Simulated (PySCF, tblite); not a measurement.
# Ge2H11NSeSi2: geometry, infrared bands and NMR shifts

What infrared bands and NMR shifts should Ge2H11NSeSi2 (`[SiH3][N]([SiH3])[GeH2][Se][GeH3]`) show?

Computed with tblite 0.8.0 and PySCF 2.14.0, with density-fitted response routines of our own, on a single molecule in the gas phase. Atoms count from 0, in the outputs and in this text.

## (1) The starting structure

17 atoms, charge 0, multiplicity 1; geometry from: force field or distance geometry start.

Bonds of the start (Å): Si0–N1 1.78, N1–Si2 1.78, N1–Ge3 1.87, Ge3–Se4 2.36, Se4–Ge5 2.36, Si0–H6 1.47, Si0–H7 1.47, Si0–H8 1.47, Si2–H9 1.46, Si2–H10 1.48, Si2–H11 1.48, Ge3–H12 1.55, Ge3–H13 1.55, Ge5–H14 1.56, Ge5–H15 1.54, Ge5–H16 1.55.

## (2) Optimising the geometry with GFN2-xTB

The job: settings as JSON, then the geometry in Å.

```
{"job": {"kind": "relax", "xc": "GFN2-xTB", "basis": "xTB"}, "charge": 0, "multiplicity": 1}
Si    -1.712600    -1.171200    -0.848600
N     -0.539900    -0.020900    -0.153700
Si    -1.444100     1.361900     0.518200
Ge     0.277300    -0.886900     1.286800
Se     1.969600     0.464800     2.218800
Ge     2.971400     0.683200     0.089900
H     -2.688300    -1.588200     0.173400
H     -2.429300    -0.513400    -1.952600
H     -1.010100    -2.353400    -1.363600
H     -0.523900     2.327500     1.121700
H     -2.410800     0.905300     1.535200
H     -2.188000     2.030900    -0.570600
H      0.914900    -2.214300     0.810100
H     -0.771400    -1.220900     2.382800
H      4.289500     1.500000     0.227000
H      2.004400     1.428300    -0.849700
H      3.284400    -0.720800    -0.475300
```

Launch:

```console
> OMP_NUM_THREADS=1 python probes_run.py task.json out
```

One launch serves the whole session: the jobs run in the order shown.

Output:

```text
step      E/eV     max force
  0    -519.97887    1.325
  1    -520.02650    1.025
  2    -520.11284    0.559
  3    -520.13112    0.417
  4    -520.15952    0.328
  5    -520.16786    0.326
  6    -520.19881    0.464
  7    -520.21516    0.405
  8    -520.23790    0.346
  9    -520.25418    0.364
 10    -520.27241    0.381
 11    -520.28637    0.406
 12    -520.29956    0.299
 13    -520.31260    0.238
 14    -520.32255    0.339
 15    -520.32977    0.296
 16    -520.33709    0.199
 17    -520.34405    0.212
 18    -520.35074    0.242
 19    -520.35620    0.274
 20    -520.36038    0.211
 21    -520.36336    0.149
 22    -520.36533    0.119
 23    -520.36661    0.101
 24    -520.36755    0.082
 25    -520.36838    0.083
 26    -520.36910    0.075
 27    -520.36959    0.048
 28    -520.36986    0.041
 29    -520.37001    0.039
 30    -520.37014    0.037
 31    -520.37028    0.039
 32    -520.37043    0.034
 33    -520.37055    0.026
 34    -520.37066    0.028
 35    -520.37080    0.034
 36    -520.37102    0.045
 37    -520.37138    0.061
 38    -520.37184    0.061
 39    -520.37225    0.040
 40    -520.37254    0.041
 41    -520.37281    0.055
 42    -520.37325    0.064
 43    -520.37407    0.082
 44    -520.37541    0.101
 45    -520.37699    0.096
 46    -520.37827    0.083
 47    -520.37912    0.080
 48    -520.37985    0.070
 49    -520.38104    0.078
 50    -520.38301    0.093
 51    -520.38548    0.102
 52    -520.38744    0.095
 53    -520.38877    0.082
 54    -520.38967    0.083
 55    -520.39061    0.093
 56    -520.39199    0.092
 57    -520.39455    0.120
 58    -520.39605    0.096
 59    -520.39773    0.101
 60    -520.39908    0.067
 61    -520.39987    0.067
 62    -520.40060    0.075
 63    -520.40169    0.097
 64    -520.40325    0.128
 65    -520.40472    0.110
 66    -520.40577    0.070
 67    -520.40640    0.053
 68    -520.40691    0.059
 69    -520.40743    0.067
 70    -520.40815    0.063
 71    -520.40917    0.098
 72    -520.41049    0.124
 73    -520.41178    0.107
 74    -520.41281    0.083
 75    -520.41365    0.091
 76    -520.41458    0.097
 77    -520.41575    0.094
 78    -520.41736    0.167
 79    -520.41912    0.136
 80    -520.42111    0.106
 81    -520.42235    0.063
 82    -520.42309    0.061
 83    -520.42420    0.094
 84    -520.42556    0.092
 85    -520.42723    0.092
 86    -520.42904    0.107
 87    -520.43009    0.069
 88    -520.43093    0.076
 89    -520.43162    0.072
 90    -520.43239    0.084
 91    -520.43306    0.070
 92    -520.43376    0.058
 93    -520.43448    0.057
 94    -520.43517    0.063
 95    -520.43571    0.056
 96    -520.43605    0.036
 97    -520.43626    0.032
 98    -520.43647    0.040
 99    -520.43684    0.054
100    -520.43741    0.055
101    -520.43811    0.056
102    -520.43866    0.055
103    -520.43894    0.035
104    -520.43908    0.025
105    -520.43915    0.018
106    -520.43919    0.018
107    -520.43924    0.017
108    -520.43929    0.020
109    -520.43936    0.022
110    -520.43942    0.017
111    -520.43946    0.010
112    -520.43948    0.010
113    -520.43950    0.012
114    -520.43954    0.019
115    -520.43961    0.026
116    -520.43974    0.029
117    -520.43994    0.037
118    -520.44015    0.035
119    -520.44031    0.022
120    -520.44041    0.026
121    -520.44050    0.029
122    -520.44067    0.035
123    -520.44101    0.054
124    -520.44160    0.071
125    -520.44234    0.083
126    -520.44319    0.072
127    -520.44397    0.059
128    -520.44444    0.050
129    -520.44484    0.034
130    -520.44522    0.051
131    -520.44548    0.103
132    -520.44604    0.084
133    -520.44649    0.052
134    -520.44710    0.047
135    -520.44784    0.065
136    -520.44861    0.039
137    -520.44887    0.044
138    -520.44876    0.057
139    -520.44917    0.029
140    -520.44929    0.032
141    -520.44960    0.031
142    -520.45011    0.039
143    -520.45042    0.041
144    -520.45065    0.028
145    -520.45080    0.037
146    -520.45093    0.030
147    -520.45101    0.032
148    -520.45113    0.018
149    -520.45121    0.020
150    -520.45131    0.024
151    -520.45141    0.033
152    -520.45157    0.034
153    -520.45172    0.033
154    -520.45187    0.026
155    -520.45198    0.022
156    -520.45208    0.025
157    -520.45215    0.028
158    -520.45224    0.022
159    -520.45238    0.029
160    -520.45251    0.037
161    -520.45276    0.046
162    -520.45298    0.047
163    -520.45318    0.053
164    -520.45335    0.070
165    -520.45363    0.063
166    -520.45390    0.036
167    -520.45421    0.034
168    -520.45452    0.044
169    -520.45482    0.067
170    -520.45516    0.049
171    -520.45559    0.041
172    -520.45606    0.041
173    -520.45656    0.042
174    -520.45709    0.046
175    -520.45693    0.096
176    -520.45788    0.048
177    -520.45820    0.043
178    -520.45887    0.048
179    -520.45910    0.026
180    -520.45938    0.030
181    -520.45968    0.030
182    -520.45985    0.033
183    -520.46011    0.037
184    -520.46040    0.037
185    -520.46066    0.047
186    -520.46092    0.050
187    -520.46123    0.037
188    -520.46148    0.030
189    -520.46169    0.036
190    -520.46185    0.034
191    -520.46212    0.036
192    -520.46246    0.042
193    -520.46280    0.053
194    -520.46309    0.062
195    -520.46332    0.068
196    -520.46359    0.039
197    -520.46389    0.034
198    -520.46433    0.043
199    -520.46474    0.049
200    -520.46549    0.062
201    -520.46622    0.066
202    -520.46672    0.110
203    -520.46767    0.084
204    -520.46835    0.053
205    -520.46897    0.050
206    -520.46943    0.049
207    -520.46995    0.039
208    -520.47044    0.041
209    -520.47095    0.058
210    -520.47165    0.095
211    -520.47247    0.102
212    -520.47373    0.069
213    -520.47441    0.047
214    -520.47474    0.043
215    -520.47513    0.039
216    -520.47542    0.031
217    -520.47565    0.033
218    -520.47588    0.033
219    -520.47626    0.036
220    -520.47654    0.036
221    -520.47675    0.028
222    -520.47692    0.035
223    -520.47708    0.036
224    -520.47726    0.043
225    -520.47746    0.032
226    -520.47764    0.033
227    -520.47775    0.035
228    -520.47793    0.025
229    -520.47805    0.019
230    -520.47813    0.017
231    -520.47821    0.018
232    -520.47832    0.022
233    -520.47844    0.025
234    -520.47856    0.026
235    -520.47868    0.027
236    -520.47879    0.030
237    -520.47891    0.026
238    -520.47903    0.020
239    -520.47915    0.019
240    -520.47926    0.019
241    -520.47934    0.023
242    -520.47940    0.022
243    -520.47946    0.015
244    -520.47952    0.019
245    -520.47957    0.018
246    -520.47962    0.018
247    -520.47966    0.019
248    -520.47970    0.017
249    -520.47974    0.016
250    -520.47977    0.014
251    -520.47980    0.014
252    -520.47983    0.013
253    -520.47986    0.015
254    -520.47989    0.017
255    -520.47994    0.015
256    -520.47999    0.016
257    -520.48006    0.022
258    -520.48013    0.026
259    -520.48022    0.027
260    -520.48030    0.026
261    -520.48037    0.018
262    -520.48045    0.018
263    -520.48054    0.027
264    -520.48064    0.032
265    -520.48076    0.029
266    -520.48088    0.030
267    -520.48098    0.019
268    -520.48105    0.022
269    -520.48108    0.020
270    -520.48111    0.011
271    -520.48112    0.007
```

Relaxation path: (not every step is listed)

```tsv
step	energy from step 0 (eV)	largest force (eV/Å)
0	0.0000	1.3246
1	-0.0476	1.0252
2	-0.1340	0.5589
3	-0.1522	0.4166
4	-0.1807	0.3279
5	-0.1890	0.3257
6	-0.2199	0.4642
7	-0.2363	0.4053
8	-0.2590	0.3465
33	-0.3917	0.0260
58	-0.4172	0.0957
83	-0.4453	0.0936
108	-0.4604	0.0202
133	-0.4676	0.0524
158	-0.4734	0.0216
183	-0.4812	0.0372
208	-0.4916	0.0413
233	-0.4996	0.0246
258	-0.5013	0.0256
266	-0.5020	0.0301
267	-0.5021	0.0191
268	-0.5022	0.0220
269	-0.5022	0.0198
270	-0.5022	0.0114
271	-0.5023	0.0071
```

Distances of close pairs at the start and the end, largest changes first:

```tsv
bond	before (Å)	after (Å)	change (Å)
Ge5–H14	1.557	1.505	-0.052
Si0–N1	1.784	1.739	-0.044
Ge5–H16	1.546	1.504	-0.041
N1–Ge3	1.869	1.828	-0.041
Ge3–H13	1.553	1.513	-0.040
N1–Si2	1.784	1.744	-0.039
Se4–Ge5	2.363	2.324	-0.039
Ge5–H15	1.540	1.504	-0.036
```

The final coordinates are the input of the step that follows.

## (3) Infrared spectrum with GFN2-xTB

The job: settings as JSON, then the geometry in Å.

```
{"job": {"kind": "ir", "xc": "GFN2-xTB", "basis": "xTB"}, "charge": 0, "multiplicity": 1}
Si    -1.108279    -0.943698    -0.940387
N     -1.096040    -0.251118     0.655097
Si    -2.065920     1.153062     1.016071
Ge     0.323719    -0.576801     1.759467
Se     2.069468     0.967358     1.541494
Ge     2.741542     0.351244    -0.595976
H     -2.510415    -1.133780    -1.296870
H     -0.430076    -0.054379    -1.896375
H     -0.387221    -2.217873    -0.850353
H     -2.090925     1.277388     2.475279
H     -3.388568     0.879799     0.461268
H     -1.473817     2.351355     0.408280
H      0.804513    -1.983430     1.452690
H     -0.167381    -0.472575     3.187151
H      4.221966     0.601620    -0.694727
H      2.070044     1.169025    -1.664844
H      2.480391    -1.105167    -0.867499
```

Output:

```text
mode    cm-1     km/mol
  1      11.0      0.26
  2      52.1      0.86
  3      67.2      0.31
  4      70.8      0.89
  5      84.4      0.17
  6      92.1      0.25
  7     143.3      0.37
  8     185.7      0.70
  9     187.7      0.10
 10     208.6      9.97
 11     245.6     20.34
 12     259.9      9.44
 13     405.2     15.45
 14     425.4     35.95
 15     462.5     35.72
 16     484.4     45.26
 17     554.5     10.14
 18     572.1     18.28
 19     582.0     28.69
 20     600.9    103.86
 21     627.3      6.42
 22     666.8    660.33
 23     734.7    408.62
 24     748.1      3.50
 25     756.3     16.90
 26     768.5     19.99
 27     775.3    513.97
 28     785.0    329.05
 29     795.9    788.19
 30     812.6     25.83
 31     821.8     59.18
 32     837.0    160.63
 33     845.0    606.22
 34     976.4    412.49
 35    1811.3    226.81
 36    1887.0     57.67
 37    1903.8    497.17
 38    1983.0    396.34
 39    1991.2    449.71
 40    2168.3    180.50
 41    2202.8    345.81
 42    2211.4    302.99
 43    2231.4    231.01
 44    2272.6     36.13
 45    2290.8    667.98
```

The strongest bands and the atoms that carry them (share of the mass-weighted mode):

```tsv
cm⁻¹	km/mol	atoms
667	660.3	H13 45 %, H12 39 %
775	514.0	H8 22 %, H12 19 %, H13 18 %, H9 11 %
796	788.2	H9 20 %, H11 16 %, H8 16 %, H10 13 %
845	606.2	N1 49 %, Si2 10 %
976	412.5	N1 78 %
1904	497.2	H13 68 %, H12 27 %
1991	449.7	H14 62 %, H16 35 %
2291	668.0	H6 69 %, H10 27 %
```

## (4) NMR shieldings: PBE0/pcSseg-1

Same as in step 3 but for these lines:

```diff
@@ -1,2 +1,2 @@
-{"job": {"kind": "ir", "xc": "GFN2-xTB", "basis": "xTB"}, "charge": 0, "multiplicity": 1}
+{"job": {"kind": "nmr", "xc": "PBE0", "basis": "pcSseg-1"}, "charge": 0, "multiplicity": 1}
 Si    -1.108279    -0.943698    -0.940387
```

Method: GIAO PBE0/pcSseg-1 NMR shielding, non-relativistic, gas phase.

Output:

```text
coarse grid: 67304 points
cycle   1  E = -7194.0101429695  dE = -2.025e+00  |g| = 1.427e+00  |ddm| = 4.119e+00
cycle   2  E = -7193.8980741873  dE =  1.121e-01  |g| = 1.455e+00  |ddm| = 1.488e+00
cycle   3  E = -7194.1219838372  dE = -2.239e-01  |g| = 3.314e-01  |ddm| = 1.132e+00
cycle   4  E = -7194.1417585073  dE = -1.977e-02  |g| = 1.174e-01  |ddm| = 3.440e-01
cycle   5  E = -7194.1441547117  dE = -2.396e-03  |g| = 2.651e-02  |ddm| = 1.134e-01
cycle   6  E = -7194.1442582278  dE = -1.035e-04  |g| = 4.244e-03  |ddm| = 2.424e-02
cycle   7  E = -7194.1442607399  dE = -2.512e-06  |g| = 1.526e-03  |ddm| = 6.976e-03
final grid: 133088 points
cycle   8  E = -7194.1442357887  dE =  4.305e-07  |g| = 2.250e-03  |ddm| = 5.666e-03
cycle   9  E = -7194.1442345210  dE =  1.268e-06  |g| = 3.429e-03  |ddm| = 7.195e-03
cycle  10  E = -7194.1442370129  dE = -2.492e-06  |g| = 3.570e-04  |ddm| = 3.980e-03
cycle  11  E = -7194.1442370398  dE = -2.680e-08  |g| = 7.596e-05  |ddm| = 3.657e-04
cycle  12  E = -7194.1442370411  dE = -1.395e-09  |g| = 1.090e-05  |ddm| = 8.633e-05
cycle  13  E = -7194.1442370412  dE = -2.728e-11  |g| = 2.064e-06  |ddm| = 8.644e-06
converged SCF energy = -7194.1442370412

GIAO shielding tensors (ppm)
atom      isotropic    diamagn.    paramagn.     s11        s22        s33       span
  0 Si     391.497     881.701    -490.204    345.716    357.927    470.848    125.132
  1 N      244.125     335.491     -91.367    202.128    239.865    290.380     88.252
  2 Si     394.380     880.718    -486.338    351.797    363.535    467.807    116.010
  3 Ge    1309.621    2755.843   -1446.221   1149.037   1305.145   1474.682    325.645
  4 Se    2289.319    3002.981    -713.661   2035.376   2313.300   2519.281    483.905
  5 Ge    1504.703    2756.374   -1251.672   1390.371   1461.309   1662.428    272.057
  6 H       26.797      30.508      -3.711     22.608     24.609     33.173     10.564
  7 H       26.704      31.801      -5.097     22.084     26.698     31.329      9.245
  8 H       26.765      31.098      -4.333     23.428     25.404     31.463      8.035
  9 H       26.940      29.567      -2.627     22.797     25.560     32.463      9.666
 10 H       26.893      29.610      -2.716     22.949     24.704     33.027     10.078
 11 H       26.734      30.074      -3.341     22.300     25.756     32.145      9.845
 12 H       25.964      29.376      -3.412     19.245     21.622     37.025     17.779
 13 H       26.025      29.004      -2.979     18.649     21.279     38.147     19.498
 14 H       27.117      28.231      -1.114     19.279     21.642     40.430     21.152
 15 H       27.008      29.776      -2.767     19.641     22.319     39.065     19.425
 16 H       27.161      29.871      -2.710     19.942     23.790     37.752     17.809
```

Run time: 88 s. Hardware: 1 thread of Arm Neoverse V1, shared host; peak memory 1.3 GiB.

The references, computed at this level on geometries of the same kind, shield at (ppm): 1H TMS 31.72, 29Si TMS 349.2, 15N NH3 267.7, 77Se Me2Se 1758, 73Ge GeMe4 1331. Their shielding less the atom's gives the shift. The references are single molecules in the gas phase, so shifts against H2O, NH3, PH3, H3PO4 or CFCl3 are not on the usual liquid scales and can be off by tens of ppm. Atoms listed in one row are averaged.

```tsv
atoms	environment	σ (ppm)	δ (ppm)
H12, H13	hydrogen on a germanium bonded to N, Se	25.99	5.72
H6, H7, H8, H9, H10, H11	hydrogen on a silicon bonded to N	26.81	4.91
H14, H15, H16	hydrogen on a germanium bonded to Se	27.10	4.62
Si0, Si2	silicon bonded to N, 3 H	392.9	-43.8
N1	nitrogen bonded to Ge, 2 Si	244.1	23.6
Ge3	germanium bonded to N, Se, 2 H	1310	21
Ge5	germanium bonded to Se, 3 H	1505	-174
Se4	selenium bonded to 2 Ge	2289	-531
```

Charges from the same density, by scheme (e):

```tsv
atoms	Mulliken	IAO	Hirshfeld	ESP fit
Si0, Si2	0.64	0.73	0.33	0.49
N1	-1.12	-0.99	-0.35	-0.43
Ge3	0.57	0.63	0.34	0.08
Se4	-0.50	-0.31	-0.14	-0.18
Ge5	0.21	0.38	0.26	0.11
```

Mayer bond orders: Si0–N1 0.90, N1–Si2 0.89, N1–Ge3 0.81, Ge3–Se4 0.95, Se4–Ge5 0.95.

Orbitals, density, ELF and potential are computed afterwards from the orbital file.

Frontier orbitals at PBE0/pcSseg-1, with the share of their density that lies nearest to each atom:

```tsv
orbital	energy (eV)	lies on
HOMO	-6.98	Se4 74 %; N1 9 %
LUMO	-0.30	Se4 10 %; N1 10 %; H6, H7 about 8 % each
```

ELF in a plane through or near 7 of the atoms.

Values, 10 rows by 14 columns:
```
0.00 0.00 0.00 0.00 0.00 0.00 0.00 0.00 0.00 0.00 0.00 0.00 0.00 0.00
0.00 0.00 0.00 0.00 0.16 0.40 0.15 0.00 0.00 0.00 0.00 0.00 0.00 0.00
0.00 0.00 0.00 0.03 0.71 0.59 0.72 0.12 0.01 0.90 0.98 0.04 0.00 0.00
0.00 0.00 0.39 0.06 0.59 0.63 0.51 0.23 0.05 1.00 1.00 0.16 0.00 0.00
0.00 0.12 1.00 0.94 0.20 0.71 0.46 0.11 0.47 0.56 0.44 0.09 0.00 0.00
0.00 0.05 0.97 0.56 0.76 0.29 0.02 0.35 0.71 0.15 1.00 0.99 0.02 0.00
0.00 0.00 0.01 0.06 0.24 0.09 0.73 0.87 0.18 0.02 0.79 0.80 0.00 0.00
0.00 0.00 0.00 0.00 0.01 0.01 0.99 1.00 0.37 0.73 0.01 0.00 0.00 0.00
0.00 0.00 0.00 0.00 0.00 0.00 0.36 0.24 0.07 0.41 0.01 0.00 0.00 0.00
0.00 0.00 0.00 0.00 0.00 0.00 0.00 0.00 0.00 0.00 0.00 0.00 0.00 0.00
```
The map spans 13.7 Å across and 10.1 Å up, centred on the molecule. Atoms in the plane (x, y in Å): Si2 (2.3, 0.5), Se4 (-1.6, 2.1), Ge5 (-2.8, 0.1), H7 (-0.2, -2.1), H9 (2.7, 1.9), H10 (3.4, -0.4), H14 (-4.3, 0.5).

log10 of the density (e/Å³) in the same plane.

Ten even steps from ' ' (-4.0) to '@' (2.4):
```
                                                        
              ....::::::::..                            
              ::::--------::....  ........              
            ..----========--::::::::::::::....          
          ..::--==++****++==--::::----==--::::          
      ....::--==++**####**====----==++++==--::..        
    ..::------==++**%%%%**++==--==++++**++==::..        
    ..--======++++******++++======++****++==--..        
  ..::--==++++****++++++======++++**##++++==--::..      
  ..::--++****%%@@**++========++++**##**++++==::..      
  ..::--==++++##%%**++==--====++++++++++**++==::..      
    ..::--====++++++==----====++++====++++++==::..      
      ..::::--======----==++++++====--======--::..      
        ..::::--------==++****++====------::::..        
          ....::::::::--==**++++======--::....          
              ......::--============----::..            
                    ..::::----------::::..              
                      ......::::::::....                
                            ..........                  
                                                        
```
The map spans 13.7 Å across and 10.1 Å up, centred on the molecule. Atoms in the plane (x, y in Å): Si2 (2.3, 0.5), Se4 (-1.6, 2.1), Ge5 (-2.8, 0.1), H7 (-0.2, -2.1), H9 (2.7, 1.9), H10 (3.4, -0.4), H14 (-4.3, 0.5).

On the surface of density 0.002 e/bohr³ the electrostatic potential runs from -0.68 V near Se4 to 1.30 V near H7.

## (5) Summary of results

| quantity | value |
| --- | --- |
| strongest single infrared mode (GFN2-xTB) | 796 cm⁻¹, 788 km/mol |
| zero-point energy (GFN2-xTB) | 56.6 kcal/mol |
| 1H shifts against TMS (PBE0/pcSseg-1, means over atoms taken as alike) | 5.72, 4.91, 4.62 ppm |
| 29Si shifts against TMS (PBE0/pcSseg-1, means over atoms taken as alike) | -43.8 ppm |
| 15N shifts against NH3 (PBE0/pcSseg-1) | 23.6 ppm |
| 73Ge shifts against GeMe4 (PBE0/pcSseg-1) | 21, -174 ppm |
| 77Se shifts against Me2Se (PBE0/pcSseg-1) | -531 ppm |
| surface potential, least and greatest | -0.68 V and 1.30 V |

What this shows: Over 271 steps the energy fell by 0.502 eV; of the close pairs, Ge5–H14 changed most, 1.557 to 1.505 Å. All 45 modes are real, so the xTB geometry is a minimum. The strongest single mode, at 796 cm⁻¹, has its largest shares on H9, H11, H8 and H10 (the list is cut at 4 atoms). GFN2-xTB is a fitted tight-binding method: band positions and strengths are rough. Its intensities can rank the bands wrongly. At PBE0/pcSseg-1: The largest span, 484 ppm, is at Se4, where the paramagnetic term is -714 ppm. By nearest atom (PBE0/pcSseg-1), the HOMO sits on Se4 74 %; N1 9 % and the LUMO on Se4 10 %; N1 10 %. Spin-orbit coupling is left out, which matters for shieldings and couplings at and beside the heavy atoms.
